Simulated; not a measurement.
**A spherical quantum dot from 17 to 20 electrons**

Aim: add electrons one at a time to a hard-walled sphere of radius 1.27 bohr*, with a point charge of +2 at the centre, try the lowest free levels for each, keep the configuration of least energy, and see where shells close.

The numbers are computed with a radial solver (version 2): non-relativistic spin-polarised Kohn-Sham, exchange-only LDA, spherically averaged shells.

### Step 1. The system

| Property | Result |
| --- | --- |
| well | a hard-walled sphere of radius 1.27 bohr*, with a point charge of +2 at the centre |
| functional | exchange-only LDA |
| levels | named by radial order: 1s, 1p, 1d, 2s, 1f and so on |
| units | effective atomic units, hartree* and bohr* |
| configuration carried in | 1s2 1p6 1d(up 5, down 3) (N = 16, energy 211.057937) |

### Step 2. Electron number 17

Next run: add 1d down. Settings:

```ini
kind = hard wall
xc = LDAX
radius = 1.27  # bohr
z = 2  # e
electrons = 17
background = 0  # e
configuration = 1s2 1p6 1d(up 5, down 4)
```

Launch:

```bash
python run_model.py task.json out
```

task.json names the series; the program runs every candidate in turn, and a move starts from the lowest state found so far. In the records, mag is the spin moment and err the last SCF error; their hartree and bohr are effective units.

The program writes no log. Results of the run, from its result record (rounded, main fields):

```text
{
  "status": "converged",
  "energy_total [hartree]": 235.78178,
  "energy_kinetic [hartree]": 138.2152,
  "energy_external [hartree]": -47.12576,
  "energy_hartree [hartree]": 162.6691,
  "energy_xc [hartree]": -17.97678,
  "energy_background [hartree]": 0.0,
  "orbitals [level, occupation, hartree, mean radius in bohr]": [
    ["1s up", 1, 18.3309, 0.634676],
    ["1p up", 3, 21.4805, 0.78532],
    ["1d up", 5, 25.1642, 0.849612],
    ["1s down", 1, 18.3734, 0.633355],
    ["1p down", 3, 21.535, 0.785019],
    ["1d down", 4, 25.2217, 0.849544]
  ],
  "r2_mean [bohr^2]": 0.6842153,
  "mag [bohr magneton]": 1,
  "err": 6.9e-11
}
```

Next run: add 2s up. Changed: configuration = 1s2 1p6 1d(up 5, down 3) 2s(up 1, down 0).

Result:

```text
{
  "status": "converged",
  "energy_total [hartree]": 236.500437,
  "energy_kinetic [hartree]": 140.486,
  "energy_external [hartree]": -49.90245,
  "energy_hartree [hartree]": 164.0188,
  "energy_xc [hartree]": -18.10191,
  "energy_background [hartree]": 0.0,
  "orbitals [level, occupation, hartree, mean radius in bohr]": [
    ["1s up", 1, 18.4466, 0.643861],
    ["1p up", 3, 21.5127, 0.788396],
    ["1d up", 5, 25.1661, 0.851036],
    ["2s up", 1, 26.0791, 0.600289],
    ["1s down", 1, 18.6515, 0.650341],
    ["1p down", 3, 21.6647, 0.788698],
    ["1d down", 3, 25.3152, 0.850916]
  ],
  "r2_mean [bohr^2]": 0.6730545,
  "mag [bohr magneton]": 3,
  "err": 3.6e-10
}
```

Next run: add 2s down. Changed: configuration = 1s2 1p6 1d(up 5, down 3) 2s(up 0, down 1).

Result:

```text
{
  "status": "converged",
  "energy_total [hartree]": 236.563697,
  "energy_kinetic [hartree]": 140.4949,
  "energy_external [hartree]": -49.89445,
  "energy_hartree [hartree]": 164.0037,
  "energy_xc [hartree]": -18.04044,
  "energy_background [hartree]": 0.0,
  "orbitals [level, occupation, hartree, mean radius in bohr]": [
    ["1s up", 1, 18.5583, 0.652823],
    ["1p up", 3, 21.5499, 0.789278],
    ["1d up", 5, 25.1947, 0.851048],
    ["1s down", 1, 18.5309, 0.641159],
    ["1p down", 3, 21.6209, 0.787802],
    ["1d down", 3, 25.2802, 0.850923],
    ["2s down", 1, 26.1383, 0.602003]
  ],
  "r2_mean [bohr^2]": 0.6731731,
  "mag [bohr magneton]": 1,
  "err": 3.6e-10
}
```

Next run: move 1d down to 2s up: the same state as a run above.

Next run: move 1d down to 2s down: the same state as a run above.

Next run: move 1d up to 2s up. Changed: configuration = 1s2 1p6 1d(up 4, down 4) 2s(up 1, down 0).

Result:

```text
{
  "status": "converged",
  "energy_total [hartree]": 236.590631,
  "energy_kinetic [hartree]": 140.4906,
  "energy_external [hartree]": -49.89734,
  "energy_hartree [hartree]": 164.0096,
  "energy_xc [hartree]": -18.01232,
  "energy_background [hartree]": 0.0,
  "orbitals [level, occupation, hartree, mean radius in bohr]": [
    ["1s up", 1, 18.487, 0.642572],
    ["1p up", 3, 21.5645, 0.788117],
    ["1d up", 4, 25.2206, 0.850985],
    ["2s up", 1, 26.1072, 0.6011],
    ["1s down", 1, 18.603, 0.651653],
    ["1p down", 3, 21.6047, 0.789012],
    ["1d down", 4, 25.2522, 0.850992]
  ],
  "r2_mean [bohr^2]": 0.6731267,
  "mag [bohr magneton]": 1,
  "err": 3.7e-10
}
```

| candidate | configuration | above the lowest (hartree*) |
| --- | --- | --- |
| add 1d down | 1s2 1p6 1d(up 5, down 4) | lowest |
| add 2s up | 1s2 1p6 1d(up 5, down 3) 2s(up 1, down 0) | 0.719 |
| add 2s down | 1s2 1p6 1d(up 5, down 3) 2s(up 0, down 1) | 0.782 |
| move 1d down to 2s up | 1s2 1p6 1d(up 5, down 3) 2s(up 1, down 0) | 0.719 |
| move 1d down to 2s down | 1s2 1p6 1d(up 5, down 3) 2s(up 0, down 1) | 0.782 |
| move 1d up to 2s up | 1s2 1p6 1d(up 4, down 4) 2s(up 1, down 0) | 0.809 |

Lowest: 1s2 1p6 1d(up 5, down 4).

### Step 3. N = 18

Next run: add 1d down. Settings:

```ini
kind = hard wall
xc = LDAX
radius = 1.27  # bohr
z = 2  # e
electrons = 18
background = 0  # e
configuration = 1s2 1p6 1d10
```

The program writes no log. Results of the run, from its result record (rounded, main fields):

```text
{
  "status": "converged",
  "energy_total [hartree]": 261.502333,
  "energy_kinetic [hartree]": 148.8493,
  "energy_external [hartree]": -49.40293,
  "energy_hartree [hartree]": 181.3986,
  "energy_xc [hartree]": -19.3427,
  "energy_background [hartree]": 0.0,
  "orbitals [level, occupation, hartree, mean radius in bohr]": [
    ["1s up", 1, 19.4468, 0.638412],
    ["1p up", 3, 22.5602, 0.787776],
    ["1d up", 5, 26.2199, 0.851371],
    ["1s down", 1, 19.4468, 0.638412],
    ["1p down", 3, 22.5602, 0.787776],
    ["1d down", 5, 26.2199, 0.851371]
  ],
  "r2_mean [bohr^2]": 0.6915679,
  "mag [bohr magneton]": 0,
  "err": 4.6e-11,
  "alpha [bohr^3]": 0.4919174
}
```

Next run: add 2s up. Changed: configuration = 1s2 1p6 1d(up 5, down 4) 2s(up 1, down 0).

Result:

```text
{
  "status": "converged",
  "energy_total [hartree]": 262.311751,
  "energy_kinetic [hartree]": 151.1366,
  "energy_external [hartree]": -52.19266,
  "energy_hartree [hartree]": 182.7767,
  "energy_xc [hartree]": -19.40888,
  "energy_background [hartree]": 0.0,
  "orbitals [level, occupation, hartree, mean radius in bohr]": [
    ["1s up", 1, 19.5613, 0.647626],
    ["1p up", 3, 22.5923, 0.790837],
    ["1d up", 5, 26.2219, 0.852789],
    ["2s up", 1, 27.1666, 0.598672],
    ["1s down", 1, 19.7184, 0.655558],
    ["1p down", 3, 22.6846, 0.791485],
    ["1d down", 4, 26.308, 0.852759]
  ],
  "r2_mean [bohr^2]": 0.6809048,
  "mag [bohr magneton]": 2,
  "err": 4.1e-10
}
```

Next run: add 2s down. Changed: configuration = 1s2 1p6 1d(up 5, down 4) 2s(up 0, down 1).

Result:

```text
{
  "status": "converged",
  "energy_total [hartree]": 262.341798,
  "energy_kinetic [hartree]": 151.1412,
  "energy_external [hartree]": -52.1891,
  "energy_hartree [hartree]": 182.7694,
  "energy_xc [hartree]": -19.37975,
  "energy_background [hartree]": 0.0,
  "orbitals [level, occupation, hartree, mean radius in bohr]": [
    ["1s up", 1, 19.6735, 0.656723],
    ["1p up", 3, 22.6297, 0.791749],
    ["1d up", 5, 26.2506, 0.852816],
    ["1s down", 1, 19.6021, 0.646346],
    ["1p down", 3, 22.6442, 0.790562],
    ["1d down", 4, 26.2765, 0.852738],
    ["2s down", 1, 27.1948, 0.59948]
  ],
  "r2_mean [bohr^2]": 0.6809572,
  "mag [bohr magneton]": 0,
  "err": 4.2e-10
}
```

Next run: move 1d up to 2s up. Changed: configuration = 1s2 1p6 1d(up 4, down 5) 2s(up 1, down 0).

Result:

```text
{
  "status": "converged",
  "energy_total [hartree]": 262.341798,
  "energy_kinetic [hartree]": 151.1412,
  "energy_external [hartree]": -52.1891,
  "energy_hartree [hartree]": 182.7694,
  "energy_xc [hartree]": -19.37975,
  "energy_background [hartree]": 0.0,
  "orbitals [level, occupation, hartree, mean radius in bohr]": [
    ["1s up", 1, 19.6021, 0.646346],
    ["1p up", 3, 22.6442, 0.790562],
    ["1d up", 4, 26.2765, 0.852738],
    ["2s up", 1, 27.1948, 0.59948],
    ["1s down", 1, 19.6735, 0.656723],
    ["1p down", 3, 22.6297, 0.791749],
    ["1d down", 5, 26.2506, 0.852816]
  ],
  "r2_mean [bohr^2]": 0.6809572,
  "mag [bohr magneton]": 0,
  "err": 4.2e-10
}
```

Next run: move 1d down to 2s up: the same state as a run above.

Next run: move 1d down to 2s down: the same state as a run above.

| candidate | configuration | above the lowest (hartree*) |
| --- | --- | --- |
| add 1d down | 1s2 1p6 1d10 | lowest |
| add 2s up | 1s2 1p6 1d(up 5, down 4) 2s(up 1, down 0) | 0.809 |
| add 2s down | 1s2 1p6 1d(up 5, down 4) 2s(up 0, down 1) | 0.839 |
| move 1d up to 2s up | 1s2 1p6 1d(up 4, down 5) 2s(up 1, down 0) | 0.839 |
| move 1d down to 2s up | 1s2 1p6 1d(up 5, down 4) 2s(up 1, down 0) | 0.809 |
| move 1d down to 2s down | 1s2 1p6 1d(up 5, down 4) 2s(up 0, down 1) | 0.839 |

Kept: 1s2 1p6 1d10.

### Step 4. Electron number 19

Next run: add 2s up. Settings:

```ini
kind = hard wall
xc = LDAX
radius = 1.27  # bohr
z = 2  # e
electrons = 19
background = 0  # e
configuration = 1s2 1p6 1d10 2s(up 1, down 0)
```

The program writes no log. Results of the run, from its result record (rounded, main fields):

```text
{
  "status": "converged",
  "energy_total [hartree]": 289.117568,
  "energy_kinetic [hartree]": 161.8296,
  "energy_external [hartree]": -54.47634,
  "energy_hartree [hartree]": 202.5391,
  "energy_xc [hartree]": -20.77484,
  "energy_background [hartree]": 0.0,
  "orbitals [level, occupation, hartree, mean radius in bohr]": [
    ["1s up", 1, 20.6723, 0.651367],
    ["1p up", 3, 23.6688, 0.793237],
    ["1d up", 5, 27.2753, 0.85451],
    ["2s up", 1, 28.2519, 0.597044],
    ["1s down", 1, 20.7848, 0.660589],
    ["1p down", 3, 23.7065, 0.794176],
    ["1d down", 5, 27.304, 0.854551]
  ],
  "r2_mean [bohr^2]": 0.6881704,
  "mag [bohr magneton]": 1,
  "err": 4.7e-10
}
```

Next run: add 1f up. Changed: configuration = 1s2 1p6 1d10 1f(up 1, down 0).

Result:

```text
{
  "status": "converged",
  "energy_total [hartree]": 292.705254,
  "energy_kinetic [hartree]": 164.3042,
  "energy_external [hartree]": -51.56615,
  "energy_hartree [hartree]": 200.7011,
  "energy_xc [hartree]": -20.73387,
  "energy_background [hartree]": 0.0,
  "orbitals [level, occupation, hartree, mean radius in bohr]": [
    ["1s up", 1, 20.4886, 0.642441],
    ["1p up", 3, 23.5641, 0.79015],
    ["1d up", 5, 27.2006, 0.853],
    ["1f up", 1, 31.6845, 0.894709],
    ["1s down", 1, 20.5215, 0.640813],
    ["1p down", 3, 23.6117, 0.789558],
    ["1d down", 5, 27.254, 0.852725]
  ],
  "r2_mean [bohr^2]": 0.7013362,
  "mag [bohr magneton]": 1,
  "err": 1.4e-10
}
```

Next run: move 1d down to 2s down. Changed: configuration = 1s2 1p6 1d(up 5, down 4) 2s2.

Result:

```text
{
  "status": "converged",
  "energy_total [hartree]": 290.391989,
  "energy_kinetic [hartree]": 164.0095,
  "energy_external [hartree]": -57.29183,
  "energy_hartree [hartree]": 204.4506,
  "energy_xc [hartree]": -20.77627,
  "energy_background [hartree]": 0.0,
  "orbitals [level, occupation, hartree, mean radius in bohr]": [
    ["1s up", 1, 20.8991, 0.669553],
    ["1p up", 3, 23.7448, 0.797324],
    ["1d up", 5, 27.312, 0.856065],
    ["2s up", 1, 28.6976, 0.589837],
    ["1s down", 1, 20.9421, 0.668417],
    ["1p down", 3, 23.7972, 0.797079],
    ["1d down", 4, 27.3667, 0.856023],
    ["2s down", 1, 28.7258, 0.590508]
  ],
  "r2_mean [bohr^2]": 0.6768279,
  "mag [bohr magneton]": 1,
  "err": 6.8e-11
}
```

| candidate | configuration | above the lowest (hartree*) |
| --- | --- | --- |
| add 2s up | 1s2 1p6 1d10 2s(up 1, down 0) | lowest |
| add 1f up | 1s2 1p6 1d10 1f(up 1, down 0) | 3.59 |
| move 1d down to 2s down | 1s2 1p6 1d(up 5, down 4) 2s2 | 1.27 |

The series goes on from 1s2 1p6 1d10 2s(up 1, down 0).

### Step 5. Electron number 20

Next run: add 2s down. Settings:

```ini
kind = hard wall
xc = LDAX
radius = 1.27  # bohr
z = 2  # e
electrons = 20
background = 0  # e
configuration = 1s2 1p6 1d10 2s2
```

The program writes no log. Results of the run, from its result record (rounded, main fields):

```text
{
  "status": "converged",
  "energy_total [hartree]": 318.256759,
  "energy_kinetic [hartree]": 174.7495,
  "energy_external [hartree]": -59.58207,
  "energy_hartree [hartree]": 225.259,
  "energy_xc [hartree]": -22.16968,
  "energy_background [hartree]": 0.0,
  "orbitals [level, occupation, hartree, mean radius in bohr]": [
    ["1s up", 1, 22.0053, 0.673368],
    ["1p up", 3, 24.8184, 0.799689],
    ["1d up", 5, 28.3632, 0.857761],
    ["2s up", 1, 29.7865, 0.588174],
    ["1s down", 1, 22.0053, 0.673368],
    ["1p down", 3, 24.8184, 0.799689],
    ["1d down", 5, 28.3632, 0.857761],
    ["2s down", 1, 29.7865, 0.588174]
  ],
  "r2_mean [bohr^2]": 0.683999,
  "mag [bohr magneton]": 0,
  "err": 1.4e-10,
  "alpha [bohr^3]": 0.4992563
}
```

Next run: add 1f up. Changed: configuration = 1s2 1p6 1d10 2s(up 1, down 0) 1f(up 1, down 0).

Result:

```text
{
  "status": "converged",
  "energy_total [hartree]": 321.3417,
  "energy_kinetic [hartree]": 177.3267,
  "energy_external [hartree]": -56.6495,
  "energy_hartree [hartree]": 222.8589,
  "energy_xc [hartree]": -22.1944,
  "energy_background [hartree]": 0.0,
  "orbitals [level, occupation, hartree, mean radius in bohr]": [
    ["1s up", 1, 21.7117, 0.655351],
    ["1p up", 3, 24.6724, 0.795534],
    ["1d up", 5, 28.2569, 0.856088],
    ["2s up", 1, 29.2747, 0.595159],
    ["1f up", 1, 32.7065, 0.89672],
    ["1s down", 1, 21.8571, 0.663153],
    ["1p down", 3, 24.756, 0.795959],
    ["1d down", 5, 28.3366, 0.855896]
  ],
  "r2_mean [bohr^2]": 0.6976529,
  "mag [bohr magneton]": 2,
  "err": 4.7e-10
}
```

Next run: add 1f down. Changed: configuration = 1s2 1p6 1d10 2s(up 1, down 0) 1f(up 0, down 1).

Result:

```text
{
  "status": "converged",
  "energy_total [hartree]": 321.368477,
  "energy_kinetic [hartree]": 177.3314,
  "energy_external [hartree]": -56.64406,
  "energy_hartree [hartree]": 222.8498,
  "energy_xc [hartree]": -22.16871,
  "energy_background [hartree]": 0.0,
  "orbitals [level, occupation, hartree, mean radius in bohr]": [
    ["1s up", 1, 21.7439, 0.653811],
    ["1p up", 3, 24.718, 0.794993],
    ["1d up", 5, 28.3078, 0.855842],
    ["2s up", 1, 29.3, 0.596155],
    ["1s down", 1, 21.8214, 0.66462],
    ["1p down", 3, 24.7078, 0.796498],
    ["1d down", 5, 28.2831, 0.85615],
    ["1f down", 1, 32.7319, 0.896641]
  ],
  "r2_mean [bohr^2]": 0.6977098,
  "mag [bohr magneton]": 0,
  "err": 5e-10
}
```

| candidate | configuration | above the lowest (hartree*) |
| --- | --- | --- |
| add 2s down | 1s2 1p6 1d10 2s2 | lowest |
| add 1f up | 1s2 1p6 1d10 2s(up 1, down 0) 1f(up 1, down 0) | 3.08 |
| add 1f down | 1s2 1p6 1d10 2s(up 1, down 0) 1f(up 0, down 1) | 3.11 |

Lowest: 1s2 1p6 1d10 2s2.

From the same record, its empty bound levels (hartree) and its density (bohr, e/bohr³):

```text
empty: [["1f up", 32.794], ["2p up", 37.096], ["1g up", 38.076], ["1f down", 32.794], ["2p down", 37.096], ["1g down", 38.076]]
r: [0.03308, 0.09645, 0.1598, 0.2232, 0.2865, 0.3499, 0.4133, 0.4766, 0.54, 0.6034, 0.6667, 0.7301, 0.7935, 0.8568, 0.9202, 0.9836, 1.047, 1.11, 1.174, 1.237]
n: [15.13, 11.62, 8.85, 6.736, 5.203, 4.18, 3.607, 3.409, 3.496, 3.762, 4.08, 4.323, 4.372, 4.144, 3.614, 2.831, 1.92, 1.054, 0.3845, 0.04415]
```

### Step 6. Collected

| N | configuration | unpaired | chemical potential (hartree*) | addition energy (hartree*) | rms radius (bohr*) |
| --- | --- | --- | --- | --- | --- |
| 17 | 1s2 1p6 1d(up 5, down 4) | 1 | 24.72 | 0.997 | 0.827 |
| 18 | 1s2 1p6 1d10 | 0 | 25.72 | 1.89 | 0.832 |
| 19 | 1s2 1p6 1d10 2s(up 1, down 0) | 1 | 27.62 | 1.52 | 0.830 |
| 20 | 1s2 1p6 1d10 2s2 | 0 | 29.14 | - | 0.827 |

Chemical potential E(N) - E(N-1); addition energy E(N+1) + E(N-1) - 2E(N).

Density of N = 20:

r (bohr*), 4πr² × density and a bar:
```
     0.03       0.21 
     0.13       2.09 ##
     0.22       4.22 ###
     0.32       5.89 #####
     0.41       7.74 ######
     0.51      11.11 #########
     0.60      17.21 #############
     0.70      25.86 ####################
     0.79      34.59 ###########################
     0.89      38.84 ##############################
     0.98      34.42 ###########################
     1.08      21.41 #################
     1.17       6.66 #####
     1.27       0.01
```

### Step 7. Outcome

```
                quantity                                      value
      closed shells at N                                  18 and 20
 largest addition energy  1.89 hartree* at N = 18 (of N = 17 to 19)
 most unpaired electrons                         1 at N = 17 and 19
polarisability at N = 18                              0.4919 bohr*³
 configuration at N = 20                           1s2 1p6 1d10 2s2
```

In words: Shells close at N = 18 and 20; the largest second difference falls on N = 18. The model keeps every shell spherical, so real clusters and dots, which can deform, may order levels otherwise.
